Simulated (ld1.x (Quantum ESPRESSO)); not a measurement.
# Lutetium: generating and testing an RRKJ potential

Do these settings give a usable potential? It is generated, then checked for transferability, scattering, ghosts and hardness.

The numbers are computed with ld1.x (Quantum ESPRESSO) 7.5 (Wu–Cohen, scalar-relativistic, spin-unpolarised reference atom).

## Step 1: The atom and the settings

Typed settings, in words:

```
element                        : lutetium (Lu, Z = 71)
type                           : norm-conserving RRKJ (Kleinman–Bylander form)
frozen core                    : [Kr] 4d10
valence charge                 : 25
reference configuration        : 4f14 5s2 5p6 5d1 6s2 6p0
partial waves                  : 5s (bound): rc 1.05 bohr; 5p (bound): rc 2.15 bohr; 5d (bound): rc 3.15 bohr; 4f (bound): rc 1.05 bohr
occupied shells without a wave : 6s
local potential                : all-electron potential smoothed inside 2.95 bohr (lloc = -1)
core correction                : not asked for
```

## Step 2: The generation run

Contents of Lu.in:

```
 &input
   title='Lu', zed=71., rel=1, dft='WC', iswitch=3,
   config='[Xe] 4f14 5d1 6s2 6p0',
   nld=4, rlderiv=3.40, eminld=-6.0, emaxld=5.0, deld=0.02
 /
 &inputp
   pseudotype=2, tm=.false., rho0=0.01, lloc=-1, rcloc=2.95,
   nlcc=.false.,
   file_pseudopw='Lu.UPF', file_wfcaegen='ae.wfc', file_wfcncgen='nc.wfc', file_beta='beta', file_chi='chi'
 /
4
5S  1  0   2.00   0.00  1.05  1.05  0.0
5P  2  1   6.00   0.00  2.15  2.15  0.0
5D  3  2   1.00   0.00  3.15  3.15  0.0
4F  4  3  14.00   0.00  1.05  1.05  0.0
 &test
   configts(1)='4f14 5s2 5p6 5d1 6s2 6p0'
 /
```

Command:

```sh
ld1.x < Lu.in > Lu.out
```

What the program wrote to Lu.out (without the banner and most projector matrices):

```text
     Program LD1 v.7.5
     --------------------------- All-electron run ----------------------------

     Lu
     scalar relativistic calculation

     atomic number is 71.00
     dft =WC   lsd =0 sic =0 latt =0  beta=0.20 tr2=1.0E-14
     Exchange-correlation= WC
                           (   1   4  11   4   0   0   0)
     mesh =1271 r(mesh) = 100.71756 a.u. xmin = -7.00 dx = 0.01250
     1 Ry =  13.60569312 eV, c = 137.03599908

     n l     nl                  e(Ry)          e(Ha)          e(eV)
     1 0     1S 1( 2.00)     -4648.1055     -2324.0528    -63240.6973
     2 0     2S 1( 2.00)      -791.2021      -395.6011    -10764.8531
     2 1     2P 1( 6.00)      -696.0859      -348.0430     -9470.7318
     3 0     3S 1( 2.00)      -179.2904       -89.6452     -2439.3702
     3 1     3P 1( 6.00)      -150.7505       -75.3752     -2051.0646
     4 0     4S 1( 2.00)       -35.6777       -17.8389      -485.4201
     4 1     4P 1( 6.00)       -26.3127       -13.1564      -358.0031
     3 2     3D 1(10.00)      -116.4771       -58.2385     -1584.7515
     5 0     5S 1( 2.00)        -4.4874        -2.2437       -61.0536
     5 1     5P 1( 6.00)        -2.3266        -1.1633       -31.6543
     4 2     4D 1(10.00)       -14.0987        -7.0494      -191.8228
     4 3     4F 1(14.00)        -0.7070        -0.3535        -9.6190
     5 2     5D 1( 1.00)        -0.1299        -0.0649        -1.7669
     6 0     6S 1( 2.00)        -0.3442        -0.1721        -4.6837
     6 1     6P 1( 0.00)        -0.0957        -0.0479        -1.3021

     final scf error:  9.6E-15 reached in  33 iterations

     Etot =  -29124.525045 Ry,  -14562.262523 Ha, -396259.350117 eV

     Ekin =   31827.680902 Ry,   15913.840451 Ha,  433037.659175 eV
     Encl =  -71778.327677 Ry,  -35889.163838 Ha, -976593.899254 eV
     Eh   =   11424.235814 Ry,    5712.117907 Ha,  155434.646654 eV
     Exc  =    -598.114085 Ry,    -299.057042 Ha,   -8137.756692 eV

     normalization and overlap integrals

     s(1S/1S) =  1.000000  <r> =   0.0193  <r2> =    0.0005  r(max) =   0.0121
     s(2S/2S) =  1.000000  <r> =   0.0818  <r2> =    0.0079  r(max) =   0.0689
     s(2P/2P) =  1.000000  <r> =   0.0729  <r2> =    0.0065  r(max) =   0.0564
     s(3S/3S) =  1.000000  <r> =   0.2127  <r2> =    0.0517  r(max) =   0.1969
     s(3P/3P) =  1.000000  <r> =   0.2123  <r2> =    0.0523  r(max) =   0.1920
     s(4S/4S) =  1.000000  <r> =   0.4780  <r2> =    0.2580  r(max) =   0.4437
     s(4P/4P) =  1.000000  <r> =   0.5079  <r2> =    0.2936  r(max) =   0.4664
     s(3D/3D) =  1.000000  <r> =   0.1925  <r2> =    0.0434  r(max) =   0.1572
     s(5S/5S) =  1.000000  <r> =   1.1710  <r2> =    1.5452  r(max) =   1.0380
     s(5P/5P) =  1.000000  <r> =   1.3951  <r2> =    2.2200  r(max) =   1.1910
     s(4D/4D) =  1.000000  <r> =   0.5476  <r2> =    0.3482  r(max) =   0.4782
     s(4F/4F) =  1.000000  <r> =   0.7248  <r2> =    0.7016  r(max) =   0.4664
     s(5D/5D) =  1.000000  <r> =   2.9011  <r2> =   10.7877  r(max) =   1.8447
     s(6S/6S) =  1.000000  <r> =   3.6191  <r2> =   14.9321  r(max) =   3.0414
     s(6P/6P) =  1.000000  <r> =   5.3381  <r2> =   33.3080  r(max) =   4.2094

     ------------------------ End of All-electron run ------------------------

     --------------------- Generating NC pseudopotential ---------------------

      Generating local potential from pseudized AE potential:
      Matching radius rcloc =   2.9500

      Local pseudo, rcloc= 2.966 Estimated cut-off energy=     2.74 Ry

      Wfc   5S  rcut= 1.038  Estimated cut-off energy=       41.12 Ry
      Using 4 Bessel functions for this wfc, rho(0) = 0.010
      This function has    0 nodes for 0 < r <    1.038

      Wfc   5P  rcut= 2.143  Estimated cut-off energy=       39.98 Ry
      This function has    0 nodes for 0 < r <    2.143

      Wfc   5D  rcut= 3.118  Estimated cut-off energy=       23.95 Ry
      This function has    0 nodes for 0 < r <    3.118

      Wfc   4F  rcut= 1.038  Estimated cut-off energy=      275.67 Ry
      This function has    0 nodes for 0 < r <    1.038

     ------------------- End of pseudopotential generation -------------------

     [... the all-electron block is printed once more ...]


     Computing logarithmic derivative in   3.38241

       Warning: n=4, l=3 expected 0 nodes, found 1
       Setting wfc to zero for this iteration
       (This warning will only be printed once per wavefunction)

       Warning: n=1, l=0 expected 0 nodes, found 1
       Setting wfc to zero for this iteration
       (This warning will only be printed once per wavefunction)

       Warning: n=2, l=1 expected 0 nodes, found 1
       Setting wfc to zero for this iteration
       (This warning will only be printed once per wavefunction)

     Computing logarithmic derivative in   3.38241
     Computing the partial wave expansion
     R is outside the sphere for l=    0 j= 0.00
     R is outside the sphere for l=    1 j= 0.00
     R is outside the sphere for l=    2 j= 0.00
     R is outside the sphere for l=    3 j= 0.00

     ---------------------- Testing the pseudopotential ----------------------

     Lu
     scalar relativistic calculation

     atomic number is 71.00   valence charge is 25.00
     dft =WC   lsd =0 sic =0 latt =0  beta=0.20 tr2=1.0E-14
     mesh =1271 r(mesh) = 100.71756 xmin = -7.00 dx = 0.01250

     n l     nl             e AE (Ry)        e PS (Ry)    De AE-PS (Ry)
     4 3     4F   1(14.00)       -0.70698       -0.70698        0.00000
     1 0     5S   1( 2.00)       -4.48736       -4.48736       -0.00000
     2 1     5P   1( 6.00)       -2.32655       -2.32655       -0.00000
     3 2     5D   1( 1.00)       -0.12986       -0.12986        0.00000
     2 0     6S   1( 2.00)       -0.34424       -0.29657       -0.04767  !
     3 1     6P   1( 0.00)       -0.09570       -0.08693       -0.00877  !

     eps = 9.4E-15  iter = 28

     Etot =  -29124.525045 Ry,  -14562.262523 Ha, -396259.350117 eV
     Etotps =  -523.795668 Ry,    -261.897834 Ha,   -7126.603120 eV

     Ekin =     558.711554 Ry,     279.355777 Ha,    7601.657950 eV
     Encl =   -1019.203932 Ry,    -509.601966 Ha,  -13866.975935 eV
     Ehrt =     504.450251 Ry,     252.225125 Ha,    6863.395308 eV
     Ecxc =     -46.132523 Ry,     -23.066262 Ha,    -627.664953 eV
     Epseu=    -521.621017 Ry,    -260.810509 Ha,   -7097.015489 eV

     ---------------------- End of pseudopotential test ----------------------
```

It took 4.3 s on 1 thread, shared host. This counts the later configuration tests of the new file too.

Partial waves on a coarse radial grid (AE all-electron, PS pseudo):

```
r (bohr)    5p AE   5p PS
   0.158   0.3275  0.0417
   0.315  -0.3430  0.1577
   0.473  -0.4077  0.3267
   0.630   0.0689  0.5151
   0.788   0.5400  0.6922
   0.945   0.8320  0.8280
   1.102   0.9581  0.9070
   1.260   0.9680  0.9247
   1.418   0.9089  0.8873
   1.575   0.8159  0.8103
   1.732   0.7107  0.7114
   1.890   0.6054  0.6064
   2.047   0.5085  0.5086
   2.205   0.4218  0.4218
   2.362   0.3474  0.3474
   2.520   0.2840  0.2840
   2.678   0.2311  0.2311
   2.835   0.1876  0.1876
   2.992   0.1518  0.1518
   3.150   0.1223  0.1223
   3.308   0.0984  0.0984
   3.465   0.0791  0.0791
   3.622   0.0635  0.0635
   3.780   0.0508  0.0508
   3.938   0.0406  0.0406
   4.095   0.0324  0.0324
```

[end of part 1 of 2]
